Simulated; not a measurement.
# CH9AlSi3: molecular dynamics, part 2 of 2

The plan is to follow the molecule's vibrations and see whether its bonds hold. The start is relaxed first. Runs: 250 steps of 0.5 fs at constant energy, with velocities drawn for 300 K; 120 steps of 3 fs under a Langevin thermostat at 700 K. SMILES of the start: [AlH2][SiH2][SiH]1C[SiH2]1.

RKS PBE0-D4/STO-3G.

**8. Run 2**

120 steps of 3 fs under a Langevin thermostat at 700 K, from the relaxed start.

The input, input.yaml:

```yaml
crystal:
  periodic: [false, false, false]
  atoms:
    - { symbol: Al, position_ang: [-0.442305, 1.979248, 1.787778] }
    - { symbol: Si, position_ang: [-1.451409, 1.166799, -0.101087] }
    - { symbol: Si, position_ang: [-0.463148, -0.61631, -1.0193] }
    - { symbol: C, position_ang: [0.540256, -1.764524, 0.096173] }
    - { symbol: Si, position_ang: [1.686397, -0.899588, -1.111933] }
    - { symbol: H, position_ang: [-0.893075, 3.282805, 2.380467] }
    - { symbol: H, position_ang: [0.67237, 1.223825, 2.450164] }
    - { symbol: H, position_ang: [-2.826003, 0.795492, 0.167433] }
    - { symbol: H, position_ang: [-1.55389, 2.181544, -1.129376] }
    - { symbol: H, position_ang: [-1.23418, -1.352992, -1.995984] }
    - { symbol: H, position_ang: [0.390995, -2.837365, -0.021535] }
    - { symbol: H, position_ang: [0.629816, -1.502654, 1.150421] }
    - { symbol: H, position_ang: [2.603047, 0.048262, -0.52616] }
    - { symbol: H, position_ang: [2.328329, -1.733741, -2.098063] }
basis:
  gaussian: { orbitals: STO-3G }
hamiltonian:
  xc: pbe0
  dispersion: d4
md:
  timestep: 3.0
  n_steps: 120
  ensemble: nvt_langevin
  temperature: 700.0
  initial_velocities: maxwell_boltzmann
  seed: 844800
  friction: 0.05
scf:
  lower_state_search: "off"
```

On the command line:

```bash
$ dft run input.yaml --threads 1 --pin off --max-ram 2048MiB --backend cpu --events-out ev --progress --plain --runs-dir out
```

The program printed, cut to the lines that bear on the results:

```text
Warning: RAYON_NUM_THREADS=1 ignored (pool sized by the plan → 1); use --threads N
[...]
Functional definition: PBE0
[...]
649 factors; integrals over basis functions are off by at most 1.4e-5 eV
[...]
mean field -31032.54392295 eV, -1140.4249545547 hartree, gradient 1.6e-6 eV, S^2 0.000000; 0 other end points of the search recorded, 0 dependent functions left out
[...]
reference -31032.54394378 eV, -1140.4249553201 hartree; 35, 35 occupied and 15, 15 virtual orbitals, 649 factors
md step     0: t =     0.00 fs  T =   650.0 K  F+E_penalty+E_count = -31032.89324689 eV  E_kin = 1.176266 eV  (13 SCF iters)
[...]
md step    14: t =    42.00 fs  T =  8167.3 K  F+E_penalty+E_count = -31009.19945057 eV  E_kin = 14.779871 eV  (28 SCF iters, 57 dispersion substeps)
[...]
md step    28: t =    84.00 fs  T =  5484.8 K  F+E_penalty+E_count = -31008.81281457 eV  E_kin = 9.925477 eV  (43 SCF iters, 63 dispersion substeps)
[...]
md step    42: t =   126.00 fs  T =  1043.8 K  F+E_penalty+E_count = -31008.80116795 eV  E_kin = 1.888886 eV  (37 SCF iters, 63 dispersion substeps)
[...]
md step    56: t =   168.00 fs  T =   392.1 K  F+E_penalty+E_count = -31008.91271441 eV  E_kin = 0.709477 eV  (33 SCF iters, 63 dispersion substeps)
md step    57: t =   171.00 fs  T =   618.3 K  F+E_penalty+E_count = -31009.08929135 eV  E_kin = 1.118836 eV  (31 SCF iters, 63 dispersion substeps)
md step    58: t =   174.00 fs  T =   685.4 K  F+E_penalty+E_count = -31009.13013698 eV  E_kin = 1.240240 eV  (31 SCF iters, 63 dispersion substeps)
```

**9. More of the same log: dynamics from the start**

The log, continued, cut to the lines that bear on the results:

```text
md step    59: t =   177.00 fs  T =   705.1 K  F+E_penalty+E_count = -31009.34932537 eV  E_kin = 1.276010 eV  (31 SCF iters, 63 dispersion substeps)
[...]
md step    74: t =   222.00 fs  T =   439.4 K  F+E_penalty+E_count = -31009.33489318 eV  E_kin = 0.795240 eV  (32 SCF iters, 15 dispersion substeps)
[...]
md step    89: t =   267.00 fs  T =   495.2 K  F+E_penalty+E_count = -31009.14422353 eV  E_kin = 0.896135 eV  (31 SCF iters, 15 dispersion substeps)
[...]
md step   104: t =   312.00 fs  T =   923.1 K  F+E_penalty+E_count = -31008.95644824 eV  E_kin = 1.670510 eV  (30 SCF iters, 9 dispersion substeps)
[...]
md step   119: t =   357.00 fs  T =   662.2 K  F+E_penalty+E_count = -31008.81455037 eV  E_kin = 1.198423 eV  (31 SCF iters, 9 dispersion substeps)
[...]
Atom 6 at     0.352965     2.876574     2.735224 Å, force     0.695778    -0.638400    -0.051771 eV/Å
Atom 7 at    -2.741802     2.471852     0.959293 Å, force     1.276171    -0.837834    -0.669115 eV/Å
Atom 8 at    -1.545662     2.262408    -1.104783 Å, force    -0.096133    -0.054941    -0.011472 eV/Å
Atom 9 at     1.321953    -9.168672   -22.724003 Å, force    -0.001254    -0.002629     0.004877 eV/Å
Atom 10 at    -2.562786   -18.103619    -9.452295 Å, force     0.001401     0.003686    -0.003750 eV/Å
Atom 11 at    -0.775597    -7.334092    21.255992 Å, force     0.000123     0.001108    -0.003397 eV/Å
Atom 12 at     2.959345    -1.047134    -0.332449 Å, force    -0.639457     0.096263    -0.614312 eV/Å
Atom 13 at     2.032346    -0.228226    -2.450127 Å, force     0.493448     0.454014    -1.210688 eV/Å
Dipole moment:     0.458945     2.806943     0.903688 e Å
Checks for a lower state left out: stability, starts, cluster_reference, orbital_swaps, neighbouring_geometries, increment
```

Run time: 4.4 min. Hardware: 1 thread of Arm Neoverse V2, shared host; peak memory 0.12 GiB.

**10. Frames and traces**

One step in 5; energies are changes from step 0:

```csv
time (fs),T (K),potential energy change (meV/atom)
0.0,650,0.0
15.0,4548,359.4
30.0,25743,1360.6
45.0,6759,1693.5
60.0,3491,1345.0
75.0,12356,1727.4
90.0,3103,1729.6
105.0,1339,1720.2
120.0,987,1690.1
135.0,908,1698.2
150.0,493,1683.1
165.0,594,1695.5
180.0,682,1683.6
195.0,625,1681.1
210.0,566,1693.9
225.0,536,1686.4
240.0,499,1680.0
255.0,487,1686.7
270.0,591,1681.2
285.0,582,1698.4
300.0,603,1724.1
315.0,733,1694.1
330.0,720,1718.0
345.0,721,1703.3
360.0,728,1709.3
```

time (fs), T (K) and a bar:
```
      0.0        650 
     15.0       4548 #####
     30.0      25743 ##############################
     48.0       5291 ######
     63.0       8182 #########
     78.0       9337 ###########
     93.0       2754 ###
    111.0       1547 #
    126.0       1044 #
    141.0        564 
    156.0        552 
    171.0        618 
    189.0        740 
    204.0        738 
    219.0        453 
    234.0        362 
    249.0        505 
    267.0        495 
    282.0        618 
    297.0        514 
    312.0        923 #
    330.0        720 
    345.0        721 
    360.0        728
```

Bonds that form or break, judged by distance (formed within 1.15 times the sum of covalent radii and held on average over 12 fs, broken when stretched by half; pairs already stretched at the start don't count as bonds):

```csv
time (fs),bond,event
18.0,C4–H11,breaks
30.0,C4–H12,breaks
36.0,Si3–H10,breaks
141.0,Si3–Si5,breaks
```

**11. Snapshots as a file**

Positions (Å) and forces (eV/Å):

```xyz
14
time_fs=51.0 T=4320 dE=23.6603
Al   -0.242    2.191    1.730   -1.753   -1.328   -1.940
Si   -1.562    1.272   -0.228    0.935    1.279    2.513
Si   -0.785   -0.507   -1.252    3.065   -3.432    0.370
C     0.362   -0.896    0.238    0.012    0.909   -3.825
Si    1.808   -0.708   -0.953   -3.510    1.290    2.704
H     0.325    3.599    1.732   -0.014   -0.473    0.075
H    -0.259    1.117    2.812    0.290    0.670   -0.136
H    -2.709    0.477    0.179   -0.284    0.570    0.298
H    -2.004    2.049   -1.332   -0.412    0.756   -0.336
H    -0.982   -1.805   -3.804    0.274    0.990    1.638
H    -1.829  -15.144   -3.864    0.001    0.003    0.003
H     1.834   -3.903   14.187   -0.001   -0.001   -0.004
H     2.469    0.560   -0.798    0.637    0.018    0.126
H     2.506   -1.569   -1.773    0.761   -1.250   -1.487
14
time_fs=102.0 T=1699 dE=23.9518
Al   -0.355    2.292    1.719    0.922   -1.596    2.298
Si   -1.619    1.856   -0.034   -0.555   -1.046   -0.517
Si   -1.127   -0.438   -0.586    1.451    0.916    0.788
C     0.478   -0.870   -0.005   -0.441    0.733   -1.469
Si    1.790   -1.025   -1.146   -0.860   -0.226    0.023
H     1.035    2.752    1.422    0.060    0.419    0.040
H    -0.582    1.543    3.085   -0.004    0.996   -1.118
H    -3.056    1.810    0.188    0.168    0.291   -0.282
H    -1.266    2.860   -1.032   -0.434   -0.570   -0.379
H     1.875   -7.544  -18.712   -0.001   -0.002    0.004
H    -1.174  -18.284   -4.729    0.001    0.004   -0.003
H     2.656   -4.981   20.868   -0.001    0.001   -0.004
H     3.252   -1.077   -1.043   -0.556    0.127    0.467
H     1.410   -1.303   -2.524    0.250   -0.046    0.152
14
time_fs=153.0 T=567 dE=23.4526
Al   -0.171    2.391    1.762   -0.462   -0.713   -0.591
Si   -1.664    1.979    0.015   -0.934    0.779    0.901
Si   -1.256   -0.257   -0.110    0.482   -0.171   -0.294
C     0.276   -0.668   -0.562    0.400    0.189   -0.426
Si    1.828   -1.171   -1.108   -2.615    0.110    2.900
H     1.122    1.726    1.426    0.465    0.323    0.241
H    -0.614    2.700    3.172    0.081    0.194   -0.293
H    -3.046    2.233    0.519    0.854   -0.441   -0.517
H    -1.652    2.642   -1.297    0.263   -0.361    0.420
H     3.067   -8.256  -23.007   -0.001   -0.001    0.003
H    -1.833  -18.212   -5.334    0.001    0.003   -0.002
H     1.725   -5.446   21.877    0.000    0.001   -0.003
H     2.831   -1.654   -0.234    0.587   -0.309    0.431
H     2.215   -1.002   -2.391    0.880    0.398   -2.771
14
time_fs=207.0 T=723 dE=23.7025
Al    0.275    2.510    1.619   -1.208   -0.210   -1.110
Si   -1.579    2.088    0.114    4.937   -0.764    0.060
Si   -1.179   -0.187    0.049    0.576   -0.259   -0.358
C     0.403   -0.490   -0.420   -1.633    1.486   -0.032
Si    1.781   -0.889   -1.290    0.195   -1.115    0.962
H     1.674    2.480    1.018   -0.578    0.047    0.174
H    -0.035    2.617    3.078    0.107    0.008    0.103
H    -2.938    2.237    0.132   -2.318    0.497    0.313
H    -1.088    2.381   -1.246   -0.605    0.110    0.515
H     3.353   -8.631  -23.313   -0.001   -0.001    0.004
H    -1.434  -17.674   -6.874    0.001    0.003   -0.003
H    -0.216   -5.042   21.254    0.000    0.001   -0.004
H     2.633   -1.829   -0.650    0.539   -0.605    0.122
H     2.567   -0.096   -2.155   -0.012    0.802   -0.746
14
time_fs=258.0 T=673 dE=23.5900
Al    0.415    2.628    1.581   -0.984   -0.362   -0.012
Si   -1.440    2.095    0.337   -1.557   -0.344    0.854
Si   -0.988   -0.253    0.240   -1.947    1.481    0.292
C     0.415   -0.117   -0.601    1.712   -0.933   -0.467
Si    1.846   -0.889   -1.208    0.170    0.401    0.244
H     1.580    2.814    0.727    1.028    0.296   -0.368
H     0.467    2.428    3.068   -0.043    0.105   -0.078
H    -2.822    2.436    0.841    1.322   -0.757    0.044
H    -1.667    2.550   -1.017    0.665   -0.113   -0.216
H     2.433   -8.003  -24.147   -0.001   -0.002    0.004
H    -1.212  -18.177   -7.730    0.001    0.003   -0.002
H    -1.164   -5.255   21.940    0.000    0.001   -0.003
H     2.416   -2.072   -0.466   -0.162    1.178   -0.567
H     2.732    0.060   -1.924   -0.204   -0.954    0.276
14
time_fs=309.0 T=984 dE=23.9072
Al    0.505    2.471    1.580    0.793    1.963   -0.645
Si   -1.449    2.000    0.431    0.106    0.569    0.528
Si   -0.830   -0.151    0.283    0.113   -0.345    0.017
C     0.643   -0.236   -0.473   -4.785    2.000    2.421
Si    1.888   -0.856   -1.211    5.314   -3.385   -1.923
H     1.864    2.873    0.917   -1.096   -0.875    0.323
H     0.330    3.051    2.970   -0.022   -0.710   -0.052
H    -2.613    2.367    1.310    0.688   -0.563   -1.209
H    -1.545    2.374   -0.997   -0.291    0.193    0.892
H     2.389   -8.495  -23.177   -0.001   -0.002    0.004
H    -2.622  -18.375   -8.851    0.001    0.003   -0.003
H    -1.035   -5.764   21.082    0.000    0.001   -0.004
H     2.839   -1.787   -0.544   -0.557    0.731   -0.215
H     2.250   -0.857   -2.610   -0.264    0.421   -0.136
14
time_fs=360.0 T=728 dE=23.9295
Al    0.556    2.310    1.343   -0.679    1.812   -1.601
Si   -1.481    1.934    0.303   -0.391   -0.940    1.057
Si   -1.069   -0.420    0.597    1.114    1.046   -1.805
C     0.230   -0.536   -0.557   -0.743    0.230    1.607
Si    1.787   -0.853   -1.224   -0.687   -0.399    1.954
H     1.599    2.707    0.242   -0.345   -0.770    1.347
H     0.353    2.877    2.735    0.696   -0.638   -0.052
H    -2.742    2.472    0.959    1.276   -0.838   -0.669
H    -1.546    2.262   -1.105   -0.096   -0.055   -0.011
H     1.322   -9.169  -22.724   -0.001   -0.003    0.005
H    -2.563  -18.104   -9.452    0.001    0.004   -0.004
H    -0.776   -7.334   21.256    0.000    0.001   -0.003
H     2.959   -1.047   -0.332   -0.639    0.096   -0.614
H     2.032   -0.228   -2.450    0.493    0.454   -1.211
```

On run 2: The temperature runs away to 25743 K: the integration has become unstable, and nothing after that is physical.

**12. Summary of results**

What follows sums up all 2 parts.

| quantity | value |
| --- | --- |
| relaxation of the start | 10 moves, 1.062 eV lower |
| run 1: length | 250 steps of 0.5 fs |
| run 1: temperature, first and last step | 300 and 108 K |
| run 1: temperature, second half | mean 149 K, from 108 to 189 K |
| run 1: potential energy, second half | +17 meV/atom from this run's first step |
| run 1: largest change of the total energy | 0.08 meV/atom |
| run 1: bonds formed or broken | 0 |
| run 2: length | 120 steps of 3 fs |
| run 2: temperature, first and last step | 650 and 728 K |
| run 2: temperature, second half | mean 635 K, from 362 to 984 K |
| run 2: potential energy, second half | +1696 meV/atom from this run's first step |
| run 2: bonds formed or broken | 4 |

What this shows: Mean temperatures of the second halves: 149 K, none that means anything (unstable run). Bonds changed in run 2 (an artefact of the unstable or too long step). Averages from a run of 360 fs with 14 atoms are rough. The nuclei move classically, without zero-point motion, which matters most for hydrogen. The basis is very small, so the numbers are rough.
